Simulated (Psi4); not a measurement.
**AlNH3OF (SMILES [NH2][Al]([OH])[F]): OMP2/cc-pVDZ (density fitting for correlation)**

Aim: the vertical ionisation energy of AlNH3OF at OMP2/cc-pVDZ (density fitting for correlation), from 2 runs. 

Program for the calculation: Psi4 1.11.

### 1 The structure to begin with

AlNH3OF has 7 atoms, charge 0, and is taken as a singlet. As SMILES, `[NH2][Al]([OH])[F]`. The shape is that of a PBE0-D4/def2-TZVP optimisation. This is one conformer, not always the lowest.

Bond lengths: N1–Al2 1.755 Å, Al2–O3 1.685 Å, Al2–F4 1.644 Å, N1–H5 1.006 Å, N1–H6 1.006 Å, O3–H7 0.954 Å. Angles: N1–Al2–O3 124.9°, N1–Al2–F4 118.1°, O3–Al2–F4 117.0°, Al2–N1–H5 123.7°, Al2–N1–H6 125.7°, Al2–O3–H7 124.9°, H5–N1–H6 110.6°.

### 2 A single-point energy at OMP2/cc-pVDZ (density fitting for correlation)

Input file job.json:

```json
{
  "schema_name": "qcschema_input",
  "schema_version": 1,
  "molecule": {
    "schema_name": "qcschema_molecule",
    "schema_version": 2,
    "symbols": ["N", "Al", "O", "F", "H", "H", "H"],
    "geometry": [-1.07676595, 1.75139817, -1.00306663, -0.25190049, -1.19052746, 0.28686043, 2.58590123, -1.89766297, 1.5476857, -2.39163738, -3.44326997, 0.27684488, -2.78394453, 2.13576847, -1.74818564, 0.05593589, 3.27357257, -1.10870232, 3.97825144, -0.75778018, 1.66201413],
    "molecular_charge": 0,
    "molecular_multiplicity": 1,
    "fix_symmetry": "c1",
    "fix_com": true,
    "fix_orientation": true
  },
  "driver": "energy",
  "model": {
    "method": "omp2",
    "basis": "cc-pVDZ"
  },
  "keywords": {
    "reference": "rhf",
    "puream": true,
    "e_convergence": 1e-09,
    "d_convergence": 1e-08,
    "scf_type": "pk",
    "num_frozen_docc": 8
  }
}
```

On the command line:

```bash
$ psi4 --qcschema job.json -n 1 --memory 2200MB
```

stdout:

```text
[...]
  Running in c1 symmetry.
[...]
  Nuclear repulsion =  160.681135616105109
[...]
  Multiplicity = 1
[...]
  Nalpha       = 20
  Nbeta        = 20
[...]
    Number of basis functions: 75
[...]
   @RHF iter   1:  -472.37700543797723   -1.24855e+00   9.62290e-03 ADIIS/DIIS
[...]
   @RHF iter  12:  -472.58994450946295   -1.93268e-12   2.14215e-09 DIIS
[...]
    Orbital Energies [Eh]
    ---------------------
    Doubly Occupied:
       1A    -58.502667     2A    -26.245727     3A    -20.543786
       4A    -15.539325     5A     -4.918226     6A     -3.234193
       7A     -3.233908     8A     -3.233018     9A     -1.530763
      10A     -1.310320    11A     -1.117883    12A     -0.698484
      13A     -0.655981    14A     -0.641469    15A     -0.609548
      16A     -0.609360    17A     -0.576322    18A     -0.514319
      19A     -0.503514    20A     -0.411320
[...]
  @RHF Final Energy:  -472.58994450946295
   => Energetics <=
    Nuclear Repulsion Energy =            160.6811356161051094
    One-Electron Energy =                -977.2818915167216574
    Two-Electron Energy =                 344.0108113911536520
    Total Energy =                       -472.5899445094629527
[...]
 Multipole Moments:
 ------------------------------------------------------------------------------------
     Multipole            Electronic (a.u.)      Nuclear  (a.u.)        Total (a.u.)
 ------------------------------------------------------------------------------------
 L = 1.  Multiply by 2.5417464519 to convert [e a0] to [Debye]
 Dipole X            :         10.9028766          -10.3993518            0.5035248
 Dipole Y            :         46.1248513          -44.7362424            1.3886089
 Dipole Z            :        -10.6744328           10.3859349           -0.2884979
 Magnitude           :                                                    1.5049927
[...]
	Warning: cc_lambda option is changed to TRUE
	For this residual convergence, default PCG convergence is:     1.00e-07
[...]
	DF-MP2 Total Energy (a.u.)         :  -473.19869201280466
[...]
	DF-MP2 Total Energy (a.u.)         :  -473.20533683831502
[...]
	DF-OMP2 Total Energy (a.u.)        :  -473.20533683831161
[...]
```

The result, in JSON:

```text
{
 "driver": "energy",
 "model": {
  "method": "omp2",
  "basis": "cc-pVDZ"
 },
 "success": true,
 "return_result": -473.2053368383116,
 "properties": {
  "calcinfo_nbasis": 75,
  "calcinfo_nmo": 75,
  "calcinfo_nalpha": 20,
  "calcinfo_nbeta": 20,
  "calcinfo_natom": 7,
  "nuclear_repulsion_energy": 160.6811356161051,
  "return_energy": -473.2053368383116,
  "scf_one_electron_energy": -977.2818915167217,
  "scf_two_electron_energy": 344.01081139115365,
  "scf_dipole_moment": [0.5035248444199318, 1.3886088650850397, -0.2884978828102227],
  "scf_total_energy": -472.58994450946295,
  "scf_iterations": 12,
  "mp2_singles_energy": 0.0,
  "mp2_doubles_energy": -0.6087475033417067,
  "mp2_correlation_energy": -0.6087475033417036,
  "mp2_total_energy": -473.19869201280466
 }
}
```

Wall time 19 s (1 thread of AMD EPYC 7R43 (Zen 3), shared host); peak memory 0.35 GiB.

### 3 The doublet cation at the same level

Input file input.inp:

```
memory 2200 MB

molecule m {
  1 2
  N
  Al 1 r2
  O 2 r3 1 a3
  F 2 r4 3 a4 1 d4
  H 1 r5 2 a5 4 d5
  H 1 r6 5 a6 2 d6
  H 3 r7 2 a7 4 d7

  r2 = 1.755022
  r3 = 1.685314
  a3 = 124.92847
  r4 = 1.644151
  a4 = 116.99674
  d4 = -179.99075
  r5 = 1.006467
  a5 = 123.70293
  d5 = -0.02469
  r6 = 1.005602
  a6 = 110.5708
  d6 = 179.98801
  r7 = 0.954141
  a7 = 124.9467
  d7 = 179.92136
  symmetry c1
}

set {
  basis cc-pVDZ
  reference uhf
  puream true
  e_convergence 1e-09
  d_convergence 1e-08
  scf_type pk
  num_frozen_docc 8
  maxiter 100
}

e_tot, wfn = energy('omp2', return_wfn=True)
```

On the command line:

```bash
$ psi4 -n 1 input.inp input.out
```

input.out:

```text
[...]
  Running in c1 symmetry.
[...]
  Nuclear repulsion =  160.681148246364216
[...]
  Multiplicity = 2
[...]
  Nalpha       = 20
  Nbeta        = 19
[...]
    Number of basis functions: 75
[...]
   @UHF iter   1:  -472.08849905483441   -9.60044e-01   8.21517e-03 ADIIS/DIIS
[...]
   @UHF iter  15:  -472.26089066993018   -1.13687e-12   4.51441e-09 DIIS
[...]
   @S^2 Observed:                7.576061294E-01
[...]
    Orbital Energies [Eh]
    ---------------------
    Alpha Occupied:
       1A    -58.766130     2A    -26.445629     3A    -20.743136
       4A    -15.971467     5A     -5.180614     6A     -3.496818
       7A     -3.496212     8A     -3.495172     9A     -1.726547
      10A     -1.560693    11A     -1.502955    12A     -1.040775
      13A     -0.992233    14A     -0.907754    15A     -0.883380
      16A     -0.832053    17A     -0.800820    18A     -0.796435
      19A     -0.712021    20A     -0.692039
    Alpha Virtual:
      21A     -0.125518    22A     -0.082997    23A     -0.034976
      24A     -0.021041    25A     -0.006749    26A      0.058274
[...]
  @UHF Final Energy:  -472.26089066993018
   => Energetics <=
    Nuclear Repulsion Energy =            160.6811482463642164
    One-Electron Energy =                -966.9294346060862608
    Two-Electron Energy =                 333.9873956897918106
    Total Energy =                       -472.2608906699301770
  UHF NO Occupations:
  HONO-2 :   18  A 1.9992628
  HONO-1 :   19  A 1.9974688
[...]
 Multipole Moments:
 ------------------------------------------------------------------------------------
     Multipole            Electronic (a.u.)      Nuclear  (a.u.)        Total (a.u.)
 ------------------------------------------------------------------------------------
 L = 1.  Multiply by 2.5417464519 to convert [e a0] to [Debye]
 Dipole X            :          0.0003116           -0.0015746           -0.0012630
 Dipole Y            :          2.4689197           -3.5287688           -1.0598491
 Dipole Z            :          0.5944440           -4.5059708           -3.9115268
 Magnitude           :                                                    4.0525700
[...]
	Warning: cc_lambda option is changed to TRUE
	For this residual convergence, default PCG convergence is:     1.00e-07
[...]
	DF-SCS-MP2 Total Energy (a.u.)     :  -472.81356143338974
	DF-SOS-MP2 Total Energy (a.u.)     :  -472.80609701836602
[...]
	DF-SCS-OMP2 Total Energy (a.u.)    :  -472.82080535098612
	DF-SOS-OMP2 Total Energy (a.u.)    :  -472.76920491612788
	DF-SCS(N)-OMP2 Total Energy (a.u.) :  -472.52084745441090
[...]
	DF-OMP2 Total Energy (a.u.)        :  -472.83720492793560
[...]
```

It took 41 s on 1 thread of AMD EPYC 7R43 (Zen 3), shared host; peak memory 0.35 GiB.

### 4 Summary of results

At OMP2/cc-pVDZ (density fitting for correlation), 8 core orbitals frozen:

| quantity | value |
| --- | --- |
| singlet AlNH3OF: total energy | -473.20534 Eh |
| singlet AlNH3OF: HOMO energy (Hartree–Fock orbitals) | -11.19 eV |
| singlet AlNH3OF: LUMO energy (Hartree–Fock orbitals) | 2.99 eV |
| singlet AlNH3OF: HOMO–LUMO gap (Hartree–Fock orbitals) | 14.18 eV |
| singlet AlNH3OF: correlation energy (8 core orbitals frozen) | -615.4 mEh |
| doublet cation: total energy | -472.83720 Eh |
| doublet cation: HOMO energy (Hartree–Fock orbitals) (highest over α and β) | -18.75 eV |
| doublet cation: LUMO energy (Hartree–Fock orbitals) (lowest over α and β) | -7.31 eV |
| doublet cation: correlation energy (8 core orbitals frozen) | -576.3 mEh |
| doublet cation: ⟨S²⟩ of the reference determinant | 0.758 |
| vertical ionisation energy (to the doublet cation) | 10.017 eV |

**Reading.** The vertical ionisation energy comes to 10.02 eV (231 kcal/mol).
